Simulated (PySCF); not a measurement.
# TaBr₆ (-3): ligand-field states, part 2 of 2

PySCF 2.14.0. Atoms count from 0.

## 5. Ligand-field states: state-averaged CASSCF (axial bond length × 1.05) in water

What the job is given:

```
{"job": {"kind": "lf", "basis": {"metal": "x2c-TZVPall", "ligand": "x2c-SVPall"}, "nevpt": true, "solvent": "water", "reuse": true}, "charge": -3, "metal": "Ta", "open_shell": "d2"}
Ta     0.000000     0.000000     0.000000
Br     0.000000     0.000000     2.709000
Br     0.000000     0.000000    -2.709000
Br     2.580000     0.000000     0.000000
Br    -2.580000     0.000000     0.000000
Br     0.000000     2.580000     0.000000
Br    -0.000000    -2.580000     0.000000
```

With the program's defaults for keys left out, this is: state-averaged CASSCF of the metal d shell, SC-NEVPT2 on the averaged canonical orbitals, state-interaction spin-orbit coupling.

Log:

```text
basis functions 273, electrons 286, active (2e, 5o)
start from the orbitals of the previous structure
stage 1: DIIS on the effective Fock matrix, level shift 0.30
cycle   1  E = -31223.1648181358  dE = -3.122e+04  max|g| = 4.243e+01
cycle   2  E = -31226.3771532905  dE = -3.212e+00  max|g| = 3.942e-01
cycle   3  E = -31226.4843282282  dE = -1.072e-01  max|g| = 1.216e-01
cycle   4  E = -31226.4979755872  dE = -1.365e-02  max|g| = 4.430e-02
cycle   5  E = -31226.5009341309  dE = -2.959e-03  max|g| = 2.650e-02
cycle   6  E = -31226.5019950284  dE = -1.061e-03  max|g| = 1.623e-02
cycle   7  E = -31226.5023996426  dE = -4.046e-04  max|g| = 9.275e-03
cycle   8  E = -31226.5025812032  dE = -1.816e-04  max|g| = 5.077e-03
cycle   9  E = -31226.5026529559  dE = -7.175e-05  max|g| = 2.860e-03
cycle  10  E = -31226.5026734880  dE = -2.053e-05  max|g| = 1.666e-03
cycle  11  E = -31226.5026786485  dE = -5.160e-06  max|g| = 9.598e-04
cycle  12  E = -31226.5026794636  dE = -8.152e-07  max|g| = 5.576e-04
cycle  13  E = -31226.5026796501  dE = -1.865e-07  max|g| = 3.209e-04
cycle  14  E = -31226.5026797367  dE = -8.662e-08  max|g| = 1.843e-04
cycle  15  E = -31226.5026798030  dE = -6.628e-08  max|g| = 1.041e-04
cycle  16  E = -31226.5026798270  dE = -2.404e-08  max|g| = 5.831e-05
cycle  17  E = -31226.5026798333  dE = -6.265e-09  max|g| = 3.279e-05
cycle  18  E = -31226.5026798348  dE = -1.455e-09  max|g| = 1.826e-05
cycle  19  E = -31226.5026798351  dE = -2.874e-10  max|g| = 1.011e-05
cycle  20  E = -31226.5026798351  dE = -5.821e-11  max|g| = 5.526e-06
converged average energy = -31226.5026798351

 mult deg   label        CASSCF/cm-1   NEVPT2/cm-1
   3   1   3A2g                0.0           0.0
   3   2   3Eg               542.8         565.3
   1   1   1B2g             8182.7        6783.6
   1   1   1B1g             8399.8        7120.2
   1   2   1Eg              8975.5        7478.7
   1   1   1A1g             9187.4        7842.1
   1   1   1A1g            19474.3       16472.3
   3   1   3B2g            17555.1       19228.8
   3   2   3Eg             19667.1       21184.5
   1   1   1B2g            25404.1       25507.2
   3   2   3Eg             25872.5       25900.9
   1   2   1Eg             27778.8       27531.7
   3   1   3A2g            29084.6       28918.7
   1   2   1Eg             30749.6       30648.0
   1   1   1A2g            32779.5       32622.6
   3   1   3B1g            39770.1       42793.4
   1   1   1A1g            48054.0       48629.8
   1   1   1B1g            47428.1       48871.1
   1   1   1A1g            59911.6       58576.9

spin-orbit levels / cm-1
      0.00  x1  3A2g 0.68 3Eg 0.26 1A1g 0.03
    275.11  x2  3A2g 0.57 3Eg 0.39
    384.53  x1  3Eg 0.93 1B1g 0.05
    600.94  x1  3Eg 0.94 1B2g 0.04
   3095.52  x2  3Eg 0.58 3A2g 0.41
   3304.99  x1  3Eg 0.99
   4008.79  x1  3Eg 0.69 3A2g 0.27 1A1g 0.03
   8393.49  x1  1B2g 0.92 3Eg 0.05
   8994.45  x1  1B1g 0.94 3Eg 0.05
   9079.02  x2  1Eg 0.94
   9683.25  x1  1A1g 0.95
  18229.92  x1  1A1g 0.90 3Eg 0.03
  20737.14  x1  3B2g 0.83 3Eg 0.16
  20928.13  x2  3B2g 0.89 3Eg 0.06
  22805.25  x1  3Eg 0.96 3Eg 0.03
  22967.17  x1  3Eg 0.92
  22984.14  x1  3Eg 0.90
  23077.39  x2  3Eg 0.90 3B2g 0.06
  23297.43  x1  3Eg 0.79 3B2g 0.14 3Eg 0.05
  26476.12  x1  1B2g 0.62 3Eg 0.37
  27266.24  x2  3Eg 0.84 1Eg 0.10 3A2g 0.04
  27377.10  x1  3Eg 0.80 3A2g 0.12 1A1g 0.04
  27600.28  x1  3Eg 0.94
  28236.77  x1  3Eg 0.92 3Eg 0.04
  29009.02  x1  3Eg 0.59 1B2g 0.34 3Eg 0.06
  29573.01  x2  1Eg 0.67 3A2g 0.22 3Eg 0.04
  30621.01  x2  3A2g 0.52 1Eg 0.22 1Eg 0.19
  31379.12  x1  3A2g 0.85 3Eg 0.12
  33189.46  x2  1Eg 0.72 3A2g 0.21 3Eg 0.05
  34724.74  x1  1A2g 0.97
```

Wall time 1.9 min (1 thread of Arm Neoverse V1, shared host); peak memory 0.66 GiB.

Warnings kept with the result: strongly covalent, metal-shell active space is small for this complex; spin Hamiltonian not valid, low-lying orbital states.

From this job:

```
             quantity      value
spin-orbit constant ζ  1868 cm⁻¹
```

Powder susceptibility:

| T (K) | χT (cm³ K/mol) | μ(eff) |
| --- | --- | --- |
| 2 | 0.001 | 0.10 |
| 20 | 0.013 | 0.32 |
| 100 | 0.066 | 0.73 |
| 300 | 0.167 | 1.15 |

## 6. Ligand-field states: state-averaged CASSCF (axial bond length × 1.1) in water

Settings changed since step 5:

```diff
@@ -2,4 +2,4 @@
 Ta     0.000000     0.000000     0.000000
-Br     0.000000     0.000000     2.709000
-Br     0.000000     0.000000    -2.709000
+Br     0.000000     0.000000     2.838000
+Br     0.000000     0.000000    -2.838000
 Br     2.580000     0.000000     0.000000
```

Level: state-averaged CASSCF of the metal d shell, SC-NEVPT2 on the averaged canonical orbitals, state-interaction spin-orbit coupling.

Log:

```text
basis functions 273, electrons 286, active (2e, 5o)
start from the orbitals of the previous structure
stage 1: DIIS on the effective Fock matrix, level shift 0.30
cycle   1  E = -31226.0598361804  dE = -3.123e+04  max|g| = 1.993e+01
cycle   2  E = -31226.4906734755  dE = -4.308e-01  max|g| = 1.876e-01
cycle   3  E = -31226.5077705157  dE = -1.710e-02  max|g| = 5.406e-02
cycle   4  E = -31226.5102459490  dE = -2.475e-03  max|g| = 2.529e-02
cycle   5  E = -31226.5108247432  dE = -5.788e-04  max|g| = 1.510e-02
cycle   6  E = -31226.5110033506  dE = -1.786e-04  max|g| = 8.656e-03
cycle   7  E = -31226.5110715868  dE = -6.824e-05  max|g| = 5.002e-03
cycle   8  E = -31226.5110991738  dE = -2.759e-05  max|g| = 2.783e-03
cycle   9  E = -31226.5111090395  dE = -9.866e-06  max|g| = 1.488e-03
cycle  10  E = -31226.5111117222  dE = -2.683e-06  max|g| = 8.588e-04
cycle  11  E = -31226.5111123557  dE = -6.335e-07  max|g| = 4.924e-04
cycle  12  E = -31226.5111124987  dE = -1.430e-07  max|g| = 2.810e-04
cycle  13  E = -31226.5111125492  dE = -5.050e-08  max|g| = 1.585e-04
cycle  14  E = -31226.5111125753  dE = -2.608e-08  max|g| = 8.821e-05
cycle  15  E = -31226.5111125885  dE = -1.323e-08  max|g| = 4.902e-05
cycle  16  E = -31226.5111125935  dE = -4.969e-09  max|g| = 2.769e-05
cycle  17  E = -31226.5111125952  dE = -1.688e-09  max|g| = 1.515e-05
cycle  18  E = -31226.5111125955  dE = -3.456e-10  max|g| = 8.411e-06
converged average energy = -31226.5111125955

 mult deg   label        CASSCF/cm-1   NEVPT2/cm-1
   3   1   3A2g                0.0           0.0
   3   2   3Eg               958.7        1002.3
   1   1   1B2g             7987.9        6697.6
   1   1   1B1g             8437.9        7195.8
   1   2   1Eg              9560.1        8055.9
   1   1   1A1g             9865.6        8490.5
   3   1   3B2g            14213.5       15536.1
   1   1   1A1g            19711.6       16909.3
   3   2   3Eg             17045.9       17861.8
   1   1   1B2g            21704.7       21584.9
   1   2   1Eg             24639.6       24045.1
   3   2   3Eg             25332.9       25706.8
   3   1   3A2g            30245.1       30032.0
   1   2   1Eg             31368.9       31195.4
   1   1   1A2g            33959.9       33741.9
   3   1   3B1g            36552.5       39236.6
   1   1   1A1g            42717.0       42066.5
   1   1   1B1g            43597.9       44871.6
   1   1   1A1g            60237.7       59156.8

spin-orbit levels / cm-1
      0.00  x1  3A2g 0.71 3Eg 0.24 1A1g 0.03
    360.15  x2  3A2g 0.63 3Eg 0.33
    721.54  x1  3Eg 0.92 1B1g 0.05
   1000.39  x1  3Eg 0.93 1B2g 0.05
   3384.18  x2  3Eg 0.63 3A2g 0.35
   3707.69  x1  3Eg 0.99
   4401.01  x1  3Eg 0.73 3A2g 0.24 1A1g 0.03
   8176.72  x1  1B2g 0.89 3Eg 0.06 3Eg 0.05
   9066.56  x1  1B1g 0.92 3Eg 0.05
   9569.76  x2  1Eg 0.92
  10314.80  x1  1A1g 0.95
  17184.42  x1  3B2g 0.86 3Eg 0.12
  17387.50  x2  3B2g 0.88 3Eg 0.06 1Eg 0.04
  18135.72  x1  1A1g 0.55 3Eg 0.37
  19186.93  x1  3Eg 0.99
  19750.73  x2  3Eg 0.90 3B2g 0.05 1Eg 0.04
  19861.44  x1  3Eg 0.57 1A1g 0.39
  20292.75  x1  3Eg 0.84 1B2g 0.08 1B2g 0.05
  20590.07  x1  3Eg 0.85 3B2g 0.11
  23413.42  x1  1B2g 0.86 3Eg 0.07 3Eg 0.06
  26025.10  x2  1Eg 0.84 3Eg 0.11
  27381.77  x1  3Eg 0.95
  27422.16  x2  3Eg 0.81 1Eg 0.11 3A2g 0.04
  27476.90  x1  3Eg 0.91 1B2g 0.04
  27593.75  x1  3Eg 0.86 3A2g 0.09
  27772.36  x1  3Eg 0.96
  31263.75  x2  3A2g 0.65 1Eg 0.33
  32420.51  x1  3A2g 0.88 3Eg 0.10
  33867.85  x2  1Eg 0.62 3A2g 0.30 3Eg 0.06
  35837.60  x1  1A2g 0.97
```

It took 1.7 min on 1 thread of Arm Neoverse V1, shared host; peak memory 0.65 GiB.

Warnings kept with the result: strongly covalent, metal-shell active space is small for this complex.

From this job:

```
             quantity      value
spin-orbit constant ζ  1877 cm⁻¹
```

Powder susceptibility:

```csv
T (K),χT (cm³ K/mol),μ(eff)
2,0.001,0.09
20,0.011,0.29
100,0.053,0.65
300,0.158,1.12
```

## 7. Ligand-field states: state-averaged CASSCF (axial bond length × 1.2) in water

Settings changed since step 6:

```diff
@@ -2,4 +2,4 @@
 Ta     0.000000     0.000000     0.000000
-Br     0.000000     0.000000     2.838000
-Br     0.000000     0.000000    -2.838000
+Br     0.000000     0.000000     3.096000
+Br     0.000000     0.000000    -3.096000
 Br     2.580000     0.000000     0.000000
```

With the program's defaults for keys left out, this is: state-averaged CASSCF of the metal d shell, SC-NEVPT2 on the averaged canonical orbitals, state-interaction spin-orbit coupling.

Log:

```text
basis functions 273, electrons 286, active (2e, 5o)
start from the orbitals of the previous structure
stage 1: DIIS on the effective Fock matrix, level shift 0.30
cycle   1  E = -31225.7829858369  dE = -3.123e+04  max|g| = 2.075e+01
cycle   2  E = -31226.4629008687  dE = -6.799e-01  max|g| = 2.503e-01
cycle   3  E = -31226.5024183068  dE = -3.952e-02  max|g| = 8.861e-02
cycle   4  E = -31226.5097555661  dE = -7.337e-03  max|g| = 5.304e-02
cycle   5  E = -31226.5116835180  dE = -1.928e-03  max|g| = 3.142e-02
cycle   6  E = -31226.5122846558  dE = -6.011e-04  max|g| = 1.793e-02
cycle   7  E = -31226.5125022137  dE = -2.176e-04  max|g| = 1.044e-02
cycle   8  E = -31226.5125818028  dE = -7.959e-05  max|g| = 5.736e-03
cycle   9  E = -31226.5126079468  dE = -2.614e-05  max|g| = 2.971e-03
cycle  10  E = -31226.5126152031  dE = -7.256e-06  max|g| = 1.707e-03
cycle  11  E = -31226.5126171537  dE = -1.951e-06  max|g| = 9.765e-04
cycle  12  E = -31226.5126177865  dE = -6.328e-07  max|g| = 5.483e-04
cycle  13  E = -31226.5126180381  dE = -2.517e-07  max|g| = 3.016e-04
cycle  14  E = -31226.5126181250  dE = -8.683e-08  max|g| = 1.655e-04
cycle  15  E = -31226.5126181524  dE = -2.747e-08  max|g| = 9.138e-05
cycle  16  E = -31226.5126181600  dE = -7.585e-09  max|g| = 5.005e-05
cycle  17  E = -31226.5126181617  dE = -1.663e-09  max|g| = 2.737e-05
cycle  18  E = -31226.5126181621  dE = -4.184e-10  max|g| = 1.501e-05
cycle  19  E = -31226.5126181623  dE = -1.528e-10  max|g| = 8.150e-06
converged average energy = -31226.5126181623

 mult deg   label        CASSCF/cm-1   NEVPT2/cm-1
   3   1   3A2g                0.0           0.0
   3   2   3Eg              1497.5        1588.4
   1   1   1B2g             7124.2        6087.6
   1   1   1B1g             8414.1        7236.4
   3   1   3B2g             8509.2        8944.8
   1   2   1Eg             10462.5        8961.1
   1   1   1A1g            10781.6        9366.2
   3   2   3Eg             11359.5       10938.5
   1   1   1B2g            16154.1       15173.0
   1   1   1A1g            19264.5       16991.3
   1   2   1Eg             18900.4       17444.7
   3   2   3Eg             25789.6       26442.9
   1   1   1A1g            32900.3       29755.8
   3   1   3A2g            32273.5       31937.0
   1   2   1Eg             32541.5       32248.3
   3   1   3B1g            31083.0       32892.6
   1   1   1A2g            36012.5       35651.4
   1   1   1B1g            37416.1       38001.4
   1   1   1A1g            61959.8       60962.1

spin-orbit levels / cm-1
      0.00  x1  3A2g 0.71 3Eg 0.23 3Eg 0.04
    526.21  x2  3A2g 0.66 3Eg 0.28
   1218.21  x1  3Eg 0.86 1B1g 0.07 3B2g 0.06
   1775.11  x1  3Eg 0.86 1B2g 0.10 3Eg 0.03
   3951.94  x2  3Eg 0.63 3A2g 0.31 3B2g 0.05
   4322.13  x1  3Eg 0.98
   5209.52  x1  3Eg 0.74 3A2g 0.22 1A1g 0.03
   7088.93  x1  1B2g 0.71 3Eg 0.16 3Eg 0.13
   9122.55  x1  1B1g 0.82 3Eg 0.12 3Eg 0.05
   9754.18  x2  1Eg 0.47 3B2g 0.42 3Eg 0.08
  11104.36  x1  1A1g 0.69 3Eg 0.23 3A2g 0.06
  11180.52  x1  3B2g 0.83 3Eg 0.11 3Eg 0.04
  12188.89  x2  1Eg 0.47 3B2g 0.41 3Eg 0.09
  12478.42  x1  3Eg 0.99
  12551.26  x1  3Eg 0.69 1A1g 0.27
  13039.25  x2  3Eg 0.85 3B2g 0.08 1Eg 0.04
  14423.90  x1  3Eg 0.76 3B2g 0.10 1B1g 0.09
  14847.48  x1  3Eg 0.75 1B2g 0.19 1B2g 0.06
  17250.25  x1  1B2g 0.93 3Eg 0.05
  19230.59  x1  1A1g 0.95
  19908.82  x2  1Eg 0.94
  27636.76  x1  3Eg 0.93 3B1g 0.06
  27824.30  x1  3Eg 0.95 1B1g 0.03
  28056.39  x2  3Eg 0.89 3B1g 0.05 1Eg 0.03
  28621.94  x1  3Eg 0.86 3A2g 0.07 1A1g 0.04
  28948.04  x1  3Eg 0.97
  32626.96  x1  1A1g 0.93 3Eg 0.04
  32676.60  x2  1Eg 0.46 3A2g 0.39 3B1g 0.14
  34494.36  x1  3A2g 0.90 3Eg 0.08
  34935.22  x2  3A2g 0.52 3B1g 0.29 1Eg 0.10
```

Wall time 1.8 min (1 thread of Arm Neoverse V1, shared host); peak memory 0.67 GiB.

Warnings kept with the result: strongly covalent, metal-shell active space is small for this complex.

From this job:

| quantity | value |
| --- | --- |
| spin-orbit constant ζ | 1881 cm⁻¹ |

Powder susceptibility:

```
T (K)  χT (cm³ K/mol)  μ(eff)
    2           0.001    0.07
   20           0.006    0.22
  100           0.031    0.50
  300           0.112    0.94
```

## 8. The runs side by side

From the NEVPT2 states (cm⁻¹; the spread is that of the fitted one-electron ligand-field levels):

```
step                   setting  ground state    next state  orbital spread  Racah B     ζ  μ(eff), 300 K
   2                  as given          3T1g  1T2g at 6748           23366      454  1850           1.17
   4  axial bond length × 0.95           3Eg   3A2g at 762           26894      440  1812           1.23
   5  axial bond length × 1.05          3A2g    3Eg at 565           23644      484  1868           1.15
   6   axial bond length × 1.1          3A2g   3Eg at 1002           24153      516  1877           1.12
   7   axial bond length × 1.2          3A2g   3Eg at 1588           25395      518  1881           0.94
```

## 9. Outcome

This closing draws on all 2 parts.

| quantity | value |
| --- | --- |
| spin-orbit constant ζ (step 2, state-averaged CASSCF in water) | 1850 cm⁻¹ |
| ground multiplicity, μ(eff) at 300 K (step 2, 6 donors at 2.58 Å) | 3, 1.17 μB |
| ground multiplicity, μ(eff) at 300 K (step 4, 6 donors at 2.45 to 2.58 Å) | 3, 1.23 μB |
| ground multiplicity, μ(eff) at 300 K (step 5, 6 donors at 2.58 to 2.71 Å) | 3, 1.15 μB |
| ground multiplicity, μ(eff) at 300 K (step 6, 6 donors at 2.58 to 2.84 Å) | 3, 1.12 μB |
| ground multiplicity, μ(eff) at 300 K (step 7, 6 donors at 2.58 to 3.10 Å) | 3, 0.94 μB |

What this shows: In step 2, χT goes from 0.00 at 2 K to 0.17 cm³ K/mol at 300 K, as higher levels fill or mix in. Step 3 is set aside: its active space failed the test for the metal's shell. The spread of the ligand-field levels runs from 23366 cm⁻¹ (as given) to 26894 cm⁻¹ (axial bond length × 0.95); μ(eff) at 300 K: 0.94 to 1.23 μB. The bonding is strongly covalent, and an active space of the metal's shell alone is small for it, so these values are rough.
